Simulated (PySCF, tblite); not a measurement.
# C₆H₁₀BClO: geometry, infrared bands and NMR shifts

Wanted: the infrared bands and NMR shifts of C₆H₁₀BClO (`C#CB(Cl)C(C)(C)OC`), by calculation.

The runs use tblite 0.8.0 and PySCF 2.14.0, with density-fitted response routines of our own; the level of theory stands in each step. All values are computed, except where a source is named. Atoms count from 0, in the outputs and in this text.

### Step 1. The starting structure

19 atoms, charge 0, multiplicity 1; geometry from: force field or distance geometry start.

Bonds of the start (Å): C0–C1 1.23, C1–B2 1.52, B2–Cl3 1.85, B2–C4 1.59, C4–C5 1.51, C4–C6 1.52, C4–O7 1.38, O7–C8 1.37, C0–H9 1.04, C5–H10 1.10, C5–H11 1.11, C5–H12 1.12, C6–H13 1.11, C6–H14 1.12, C6–H15 1.09, C8–H16 1.10, C8–H17 1.13, C8–H18 1.12.

### Step 2. Relaxing the molecule with GFN2-xTB

The job: settings as JSON, then the geometry in Å.

```
{"job": {"kind": "relax", "xc": "GFN2-xTB", "basis": "xTB"}, "charge": 0, "multiplicity": 1}
C      3.294300     1.069200     0.249000
C      2.109400     0.985500    -0.055200
B      0.641300     0.885000    -0.427100
Cl     0.058900     1.910700    -1.848300
C     -0.198900    -0.309100     0.205900
C      0.819900    -1.352700     0.601600
C     -1.103700    -0.976400    -0.809800
O     -0.931500     0.057000     1.313600
C     -1.873200     1.027700     1.108300
H      4.301000     1.154800     0.496000
H      0.511500    -2.348900     0.244000
H      1.040200    -1.335200     1.686800
H      1.801700    -1.147200     0.099200
H     -0.551600    -1.451300    -1.648300
H     -1.590500    -1.820800    -0.262100
H     -1.916500    -0.348100    -1.176400
H     -2.660500     0.818500     0.374700
H     -2.428200     1.230000     2.070600
H     -1.333500     1.960600     0.800200
```

Command:

```console
$ OMP_NUM_THREADS=1 python probes_run.py task.json out
```

The driver reads the jobs from task.json and runs them one after another.

Output:

```text
step      E/eV     max force
  0    -754.11499    2.428
  1    -754.35484    5.201
  2    -754.41759    3.376
  3    -754.55843    0.777
  4    -754.58776    0.575
  5    -754.61904    0.679
  6    -754.63987    0.423
  7    -754.66046    0.385
  8    -754.67326    0.248
  9    -754.68866    0.422
 10    -754.70479    0.449
 11    -754.71928    0.303
 12    -754.72986    0.224
 13    -754.73725    0.229
 14    -754.74335    0.283
 15    -754.74989    0.257
 16    -754.75647    0.245
 17    -754.76257    0.226
 18    -754.76742    0.143
 19    -754.77081    0.135
 20    -754.77361    0.121
 21    -754.77642    0.136
 22    -754.77952    0.159
 23    -754.78314    0.162
 24    -754.78714    0.170
 25    -754.79111    0.154
 26    -754.79472    0.129
 27    -754.79778    0.130
 28    -754.80034    0.116
 29    -754.80262    0.108
 30    -754.80485    0.119
 31    -754.80720    0.124
 32    -754.80988    0.129
 33    -754.81300    0.148
 34    -754.81652    0.143
 35    -754.82061    0.132
 36    -754.82554    0.151
 37    -754.83076    0.165
 38    -754.83469    0.155
 39    -754.83525    0.145
 40    -754.83766    0.175
 41    -754.83969    0.099
 42    -754.84186    0.062
 43    -754.84426    0.097
 44    -754.84574    0.081
 45    -754.84669    0.070
 46    -754.84753    0.072
 47    -754.84864    0.075
 48    -754.85001    0.089
 49    -754.85122    0.074
 50    -754.85210    0.061
 51    -754.85285    0.059
 52    -754.85363    0.089
 53    -754.85440    0.068
 54    -754.85500    0.054
 55    -754.85550    0.051
 56    -754.85608    0.051
 57    -754.85709    0.066
 58    -754.85855    0.073
 59    -754.85996    0.088
 60    -754.86073    0.078
 61    -754.86148    0.096
 62    -754.86202    0.048
 63    -754.86250    0.037
 64    -754.86274    0.035
 65    -754.86308    0.039
 66    -754.86334    0.043
 67    -754.86361    0.044
 68    -754.86383    0.034
 69    -754.86402    0.037
 70    -754.86420    0.028
 71    -754.86436    0.039
 72    -754.86448    0.031
 73    -754.86459    0.024
 74    -754.86471    0.029
 75    -754.86483    0.028
 76    -754.86493    0.025
 77    -754.86502    0.023
 78    -754.86512    0.025
 79    -754.86527    0.035
 80    -754.86546    0.043
 81    -754.86567    0.030
 82    -754.86587    0.035
 83    -754.86608    0.032
 84    -754.86630    0.045
 85    -754.86648    0.040
 86    -754.86660    0.026
 87    -754.86670    0.026
 88    -754.86683    0.048
 89    -754.86704    0.069
 90    -754.86730    0.069
 91    -754.86757    0.045
 92    -754.86780    0.046
 93    -754.86802    0.042
 94    -754.86826    0.069
 95    -754.86855    0.047
 96    -754.86884    0.053
 97    -754.86913    0.032
 98    -754.86939    0.036
 99    -754.86960    0.050
100    -754.86977    0.035
101    -754.86993    0.035
102    -754.87014    0.048
103    -754.87042    0.055
104    -754.87076    0.080
105    -754.87118    0.053
106    -754.87167    0.071
107    -754.87240    0.092
108    -754.87370    0.107
109    -754.87564    0.113
110    -754.87619    0.186
111    -754.87900    0.160
112    -754.88132    0.117
113    -754.88453    0.139
114    -754.88922    0.318
115    -754.88930    0.419
116    -754.89460    0.276
117    -754.89634    0.206
118    -754.89899    0.119
119    -754.90119    0.216
120    -754.90216    0.085
121    -754.90288    0.136
122    -754.90404    0.081
123    -754.90545    0.143
124    -754.90679    0.113
125    -754.90811    0.089
126    -754.90992    0.139
127    -754.91050    0.243
128    -754.91245    0.202
129    -754.91437    0.261
130    -754.91760    0.121
131    -754.91947    0.135
132    -754.92193    0.116
133    -754.92333    0.109
134    -754.92464    0.134
135    -754.92508    0.165
136    -754.92589    0.117
137    -754.92659    0.164
138    -754.92737    0.052
139    -754.92804    0.081
140    -754.92849    0.128
141    -754.92899    0.053
142    -754.92951    0.102
143    -754.93000    0.102
144    -754.93042    0.047
145    -754.93071    0.045
146    -754.93096    0.041
147    -754.93125    0.076
148    -754.93171    0.084
149    -754.93238    0.086
150    -754.93319    0.067
151    -754.93390    0.064
152    -754.93433    0.054
153    -754.93454    0.069
154    -754.93467    0.052
155    -754.93475    0.050
156    -754.93480    0.026
157    -754.93484    0.025
158    -754.93488    0.020
159    -754.93492    0.024
160    -754.93496    0.021
161    -754.93501    0.017
162    -754.93506    0.017
163    -754.93511    0.016
164    -754.93514    0.025
165    -754.93518    0.031
166    -754.93520    0.033
167    -754.93524    0.032
168    -754.93528    0.030
169    -754.93533    0.028
170    -754.93539    0.025
171    -754.93547    0.025
172    -754.93556    0.026
173    -754.93566    0.027
174    -754.93579    0.023
175    -754.93590    0.020
176    -754.93597    0.017
177    -754.93602    0.014
178    -754.93606    0.012
179    -754.93610    0.016
180    -754.93615    0.020
181    -754.93618    0.022
182    -754.93622    0.022
183    -754.93626    0.020
184    -754.93631    0.023
185    -754.93636    0.022
186    -754.93641    0.018
187    -754.93646    0.021
188    -754.93651    0.015
189    -754.93655    0.009
```

Relaxation path: (not every step is listed)

```
step  energy from step 0 (eV)  largest force (eV/Å)
   0                   0.0000                2.4280
   1                  -0.2398                5.2008
   2                  -0.3026                3.3759
   3                  -0.4434                0.7774
   4                  -0.4728                0.5749
   5                  -0.5041                0.6788
   6                  -0.5249                0.4234
   7                  -0.5455                0.3847
   8                  -0.5583                0.2475
  25                  -0.6761                0.1536
  42                  -0.7269                0.0620
  59                  -0.7450                0.0881
  76                  -0.7499                0.0250
  93                  -0.7530                0.0424
 110                  -0.7612                0.1861
 127                  -0.7955                0.2429
 144                  -0.8154                0.0470
 161                  -0.8200                0.0167
 178                  -0.8211                0.0120
 184                  -0.8213                0.0228
 185                  -0.8214                0.0225
 186                  -0.8214                0.0179
 187                  -0.8215                0.0214
 188                  -0.8215                0.0147
 189                  -0.8216                0.0088
```

Distances of close pairs at the start and the end, largest changes first:

| bond | before (Å) | after (Å) | change (Å) |
| --- | --- | --- | --- |
| B2–Cl3 | 1.847 | 1.709 | -0.138 |
| C4–O7 | 1.378 | 1.436 | +0.059 |
| C8–H17 | 1.129 | 1.089 | -0.040 |
| C5–H12 | 1.122 | 1.086 | -0.036 |
| O7–C8 | 1.368 | 1.402 | +0.034 |
| C4–C5 | 1.511 | 1.543 | +0.032 |
| C6–H14 | 1.118 | 1.088 | -0.030 |
| B2–C4 | 1.591 | 1.617 | +0.026 |

The final coordinates are the input of the step that follows.

### Step 3. Vibrational analysis with GFN2-xTB

The job: settings as JSON, then the geometry in Å.

```
{"job": {"kind": "ir", "xc": "GFN2-xTB", "basis": "xTB"}, "charge": 0, "multiplicity": 1}
C      2.454660     2.169810     0.753883
C      1.783598     1.410047     0.101459
B      0.939503     0.459008    -0.705659
Cl     1.197732     0.359392    -2.391639
C     -0.118951    -0.534723     0.007324
C      0.650689    -1.833132     0.328175
C     -1.322156    -0.886262    -0.886482
O     -0.560084    -0.071579     1.293440
C     -1.286487     1.127484     1.298224
H      3.039017     2.830037     1.327244
H     -0.028033    -2.538430     0.800965
H      1.461374    -1.617827     1.018973
H      1.056679    -2.273121    -0.578295
H     -0.985987    -1.444343    -1.755438
H     -2.025730    -1.497056    -0.324405
H     -1.832102     0.010162    -1.232824
H     -2.286583     1.004419     0.866323
H     -1.387453     1.412689     2.344574
H     -0.759491     1.922677     0.757025
```

Output:

```text
mode    cm-1     km/mol
  1      24.0      0.95
  2      91.2      0.67
  3     113.8      0.99
  4     124.6      2.15
  5     153.9      0.15
  6     184.3      4.19
  7     189.1      0.13
  8     216.3      0.36
  9     235.6      0.50
 10     258.3      1.41
 11     335.1      1.46
 12     342.6      1.96
 13     390.3      2.08
 14     422.9      7.45
 15     459.6     10.01
 16     545.9     11.48
 17     569.3      6.69
 18     659.9     14.69
 19     698.2     28.29
 20     833.6     66.11
 21     896.9     82.42
 22     931.4     33.65
 23     948.8      0.73
 24     997.3      2.76
 25    1073.5    104.84
 26    1085.6     54.50
 27    1124.9      0.22
 28    1135.1      3.06
 29    1157.1     51.41
 30    1185.2      6.91
 31    1212.1     18.20
 32    1382.2      6.72
 33    1400.4      7.42
 34    1406.3      0.13
 35    1468.9      0.50
 36    1473.3      3.06
 37    1484.0      4.82
 38    1489.7      1.97
 39    1496.4      6.94
 40    1506.4      2.40
 41    2193.7     59.40
 42    2899.3     59.18
 43    2920.8     43.91
 44    3015.1     21.70
 45    3027.0     21.32
 46    3031.7     19.69
 47    3035.6     36.12
 48    3041.8     18.97
 49    3047.7     11.11
 50    3051.9     43.25
 51    3365.4      0.85
```

Which atoms move in the most intense modes:

```
cm⁻¹  km/mol               atoms
 834    66.1    B2 27 %, O7 21 %
 897    82.4             B2 50 %
1074   104.8    B2 66 %, C0 11 %
1086    54.5    O7 47 %, C8 35 %
1157    51.4   C4 41 %, H13 11 %
2194    59.4    C1 57 %, C0 34 %
2899    59.2  H18 47 %, H16 44 %
2921    43.9  H16 49 %, H18 46 %
```

### Step 4. Shielding tensors: PBE0/pcSseg-1

Same as in step 3 but for these lines:

```diff
@@ -1,2 +1,2 @@
-{"job": {"kind": "ir", "xc": "GFN2-xTB", "basis": "xTB"}, "charge": 0, "multiplicity": 1}
+{"job": {"kind": "nmr", "xc": "PBE0", "basis": "pcSseg-1"}, "charge": 0, "multiplicity": 1}
 C      2.454660     2.169810     0.753883
```

With the program's defaults for keys left out, this is: GIAO PBE0/pcSseg-1 NMR shielding, non-relativistic, gas phase.

Output:

```text
coarse grid: 16512 points
cycle   1  E = -794.1245370760  dE =  1.055e+00  |g| = 6.552e-01  |ddm| = 3.863e+00
cycle   2  E = -794.0569521627  dE =  6.758e-02  |g| = 8.965e-01  |ddm| = 1.512e+00
cycle   3  E = -794.2150769565  dE = -1.581e-01  |g| = 1.342e-01  |ddm| = 9.589e-01
cycle   4  E = -794.2181283005  dE = -3.051e-03  |g| = 5.240e-02  |ddm| = 1.238e-01
cycle   5  E = -794.2185564477  dE = -4.281e-04  |g| = 3.247e-02  |ddm| = 5.625e-02
cycle   6  E = -794.2188190670  dE = -2.626e-04  |g| = 4.927e-03  |ddm| = 2.543e-02
cycle   7  E = -794.2188242658  dE = -5.199e-06  |g| = 1.072e-03  |ddm| = 5.055e-03
final grid: 155136 points
cycle   8  E = -794.2830816342  dE = -5.047e-05  |g| = 1.281e-02  |ddm| = 3.844e-02
cycle   9  E = -794.2830527932  dE =  2.884e-05  |g| = 1.802e-02  |ddm| = 2.153e-02
cycle  10  E = -794.2831139581  dE = -6.116e-05  |g| = 1.919e-03  |ddm| = 1.314e-02
cycle  11  E = -794.2831146794  dE = -7.212e-07  |g| = 4.907e-04  |ddm| = 1.927e-03
cycle  12  E = -794.2831147156  dE = -3.622e-08  |g| = 3.103e-04  |ddm| = 5.346e-04
cycle  13  E = -794.2831147396  dE = -2.406e-08  |g| = 4.848e-05  |ddm| = 2.379e-04
cycle  14  E = -794.2831147401  dE = -5.034e-10  |g| = 1.399e-05  |ddm| = 5.697e-05
converged SCF energy = -794.2831147401

GIAO shielding tensors (ppm)
atom      isotropic    diamagn.    paramagn.     s11        s22        s33       span
  0 C       64.131     261.645    -197.514      6.811     20.338    165.244    158.433
  1 C       92.851     256.257    -163.406    -13.521     -3.315    295.390    308.911
  2 B       37.202     193.113    -155.911    -29.714     34.834    106.484    136.198
  3 Cl     653.377    1148.129    -494.752    314.110    630.746   1015.275    701.165
  4 C      103.030     243.926    -140.897     80.380     87.821    140.889     60.509
  5 C      158.078     248.011     -89.933    135.379    152.966    185.890     50.512
  6 C      163.425     248.724     -85.299    139.415    167.597    183.262     43.847
  7 O      281.165     397.761    -116.595    241.354    268.253    333.889     92.535
  8 C      129.019     245.558    -116.540     97.041    109.908    180.106     83.065
  9 H       27.805      33.446      -5.641     24.358     25.078     33.979      9.622
 10 H       30.306      30.385      -0.079     27.150     27.956     35.812      8.663
 11 H       30.321      30.274       0.047     26.186     28.851     35.926      9.740
 12 H       31.003      29.928       1.074     26.809     29.861     36.339      9.530
 13 H       30.156      30.896      -0.740     26.026     29.567     34.873      8.847
 14 H       30.871      30.866       0.006     27.489     28.299     36.826      9.337
 15 H       30.030      31.190      -1.159     26.926     27.925     35.240      8.314
 16 H       28.165      30.253      -2.088     23.808     26.252     34.433     10.624
 17 H       27.833      29.347      -1.514     24.054     24.877     34.568     10.513
 18 H       28.201      30.868      -2.667     23.422     28.381     32.801      9.379
```

Run time: 88 s. Hardware: 1 thread of Arm Neoverse N1, shared host; peak memory 0.95 GiB.

Shifts follow as δ = σ(reference) − σ, with reference shieldings (ppm) from runs at the same level and on the same kind of geometry: 1H TMS 31.72, 13C TMS 186.9, 17O H2O 336.1, 11B BF3·OEt2 100.1, 35Cl HCl 950. The references are single molecules in the gas phase, so shifts against H2O, NH3, PH3, H3PO4 or CFCl3 are not on the usual liquid scales and can be off by tens of ppm. Atoms listed in one row are averaged.

| atoms | environment | σ (ppm) | δ (ppm) | δ scaled to CDCl3 |
| --- | --- | --- | --- | --- |
| C0 | terminal alkyne carbon | 64.1 | 122.8 | 117.9 |
| C1 | alkyne carbon | 92.9 | 94.1 | 89.9 |
| C4 | fully substituted sp3 carbon bonded to B and O | 103.0 | 83.9 | 80.0 |
| C8 | methyl carbon bonded to O | 129.0 | 57.9 | 54.6 |
| C5, C6 | methyl carbon | 160.8 | 26.2 | 23.6 |
| H9 | hydrogen on a terminal alkyne carbon | 27.81 | 3.91 | 3.79 |
| H16, H17, H18 | hydrogen on a methyl carbon bonded to O | 28.07 | 3.65 | 3.55 |
| H10, H11, H12, H13, H14, H15 | hydrogen on a methyl carbon | 30.45 | 1.27 | 1.30 |
| B2 | boron bonded to 2 C, Cl | 37.2 | 62.9 | – |
| Cl3 | chlorine bonded to B | 653 | 296 | – |
| O7 | ether oxygen | 281.2 | 54.9 | – |

The scaled column applies a straight-line fit of computed shieldings to shifts measured in CDCl3, with any fitted terms for Cl, Br or S neighbours (root-mean-square error 0.16 ppm for H, 1.9 ppm for C).

Charges from the same density, by scheme (e):

```csv
atoms,Mulliken,IAO,Hirshfeld,ESP fit
C0,-0.25,-0.16,-0.05,-0.24
C1,-0.01,-0.13,-0.12,-0.21
B2,0.53,0.16,0.17,0.27
Cl3,-0.17,-0.02,-0.02,-0.12
C4,-0.28,0.11,0.02,0.56
"C5, C6",-0.20,-0.42,-0.13,-0.54
O7,-0.51,-0.40,-0.14,-0.40
C8,-0.02,-0.20,-0.05,-0.22
```

Mayer bond orders: C0–C1 2.49, C1–B2 1.03, B2–Cl3 1.15, B2–C4 0.88, C4–C5 1.02, C4–C6 1.02, C4–O7 0.89, O7–C8 0.94.

The fields below are evaluated on a grid from the run's orbitals.

Frontier orbitals at PBE0/pcSseg-1, with the share of their density that lies nearest to each atom:

```
orbital  energy (eV)                     lies on
   HOMO        -7.11     O7 54 %; C4 8 %; B2 7 %
   LUMO        -2.06  B2 42 %; C0 21 %; Cl3 11 %
```

ELF in a plane through or near 6 of the atoms.

Ten even steps from '0' (0.00) to '9' (1.00):
```
0000000000000000000000000000
0000000000000000000000000000
0000000000000000000000000000
0000000000000178200000000000
0000000000022699700000000000
0000000000253599300000000000
0000000001683285003400000000
0000000000686530049981000000
0000001220001342279992000000
0000565576300333769951000000
0004998688532622743300000000
0007999277673776300000000000
0002998587762223420000000000
0000123566520006994000000000
0000001333200007997000000000
0000000000000004993000000000
0000000000000000100000000000
0000000000000000000000000000
0000000000000000000000000000
0000000000000000000000000000
```
The map spans 13.7 Å across and 10.3 Å up, centred on the molecule. Atoms in the plane (x, y in Å): C0 (-3.2, -0.8), C4 (0.5, -0.2), C8 (-0.5, 2.0), H9 (-4.2, -0.7), H14 (2.4, 0.8), H16 (0.3, 2.6).

log10 of the density (e/Å³) in the same plane.

Ten even steps from ' ' (-4.0) to '@' (1.4):
```
                                                        
                        ........                        
                    ..::::::::::..                      
                  ..----========--::                    
                ..--==++********==--..                  
                ::--++**######**==--::::..              
              ..::==**##%%@@##**========::..            
          ..::::--==++**####**++++++**++==--..          
      ..::--==========++****##******####++--..          
    ..::==++++******++++++**##########**==--..          
    ..--++**########******##@@@@##****++==::..          
    ::--**####@@%%####******####**++++==--::            
    ..--++****######****++++******++==--::..            
      ::--==++++++++++++====++******==--..              
      ..::----==========----==++**++==--..              
          ..::::----::::::::--======--::                
                ......  ....::::--::....                
                                ..                      
                                                        
                                                        
```
The map spans 13.7 Å across and 10.3 Å up, centred on the molecule. Atoms in the plane (x, y in Å): C0 (-3.2, -0.8), C4 (0.5, -0.2), C8 (-0.5, 2.0), H9 (-4.2, -0.7), H14 (2.4, 0.8), H16 (0.3, 2.6).

On the surface of density 0.002 e/bohr³ the electrostatic potential runs from -1.51 V near O7 to 1.66 V near H9.

### Step 5. What came out

| quantity | value |
| --- | --- |
| strongest single infrared mode (GFN2-xTB) | 1074 cm⁻¹, 105 km/mol |
| zero-point energy (GFN2-xTB) | 92.0 kcal/mol |
| 13C shifts against TMS (PBE0/pcSseg-1, means over atoms taken as alike) | 122.8, 94.1, 83.9, 57.9, 26.2 ppm |
| 1H shifts against TMS (PBE0/pcSseg-1, means over atoms taken as alike) | 3.91, 3.65, 1.27 ppm |
| 11B shifts against BF3·OEt2 (PBE0/pcSseg-1) | 62.9 ppm |
| 35Cl shifts against HCl (PBE0/pcSseg-1) | 296 ppm |
| 17O shifts against H2O (PBE0/pcSseg-1) | 54.9 ppm |
| surface potential, least and greatest | -1.51 V and 1.66 V |

In words: The optimisation took 189 steps and gained 0.822 eV; among the close pairs (by a distance rule), B2–Cl3 changed most, from 1.847 to 1.709 Å. All 51 modes are real, so the xTB geometry is a minimum. The strongest single mode, at 1074 cm⁻¹, moves mainly B2. GFN2-xTB is a fitted tight-binding method: band positions and strengths are rough. Its intensities can rank the bands wrongly. At PBE0/pcSseg-1: The largest span, 701 ppm, is at Cl3, where the paramagnetic term is -495 ppm. By nearest atom (PBE0/pcSseg-1), the HOMO sits on O7 54 %; C4 8 % and the LUMO on B2 42 %; C0 21 %.
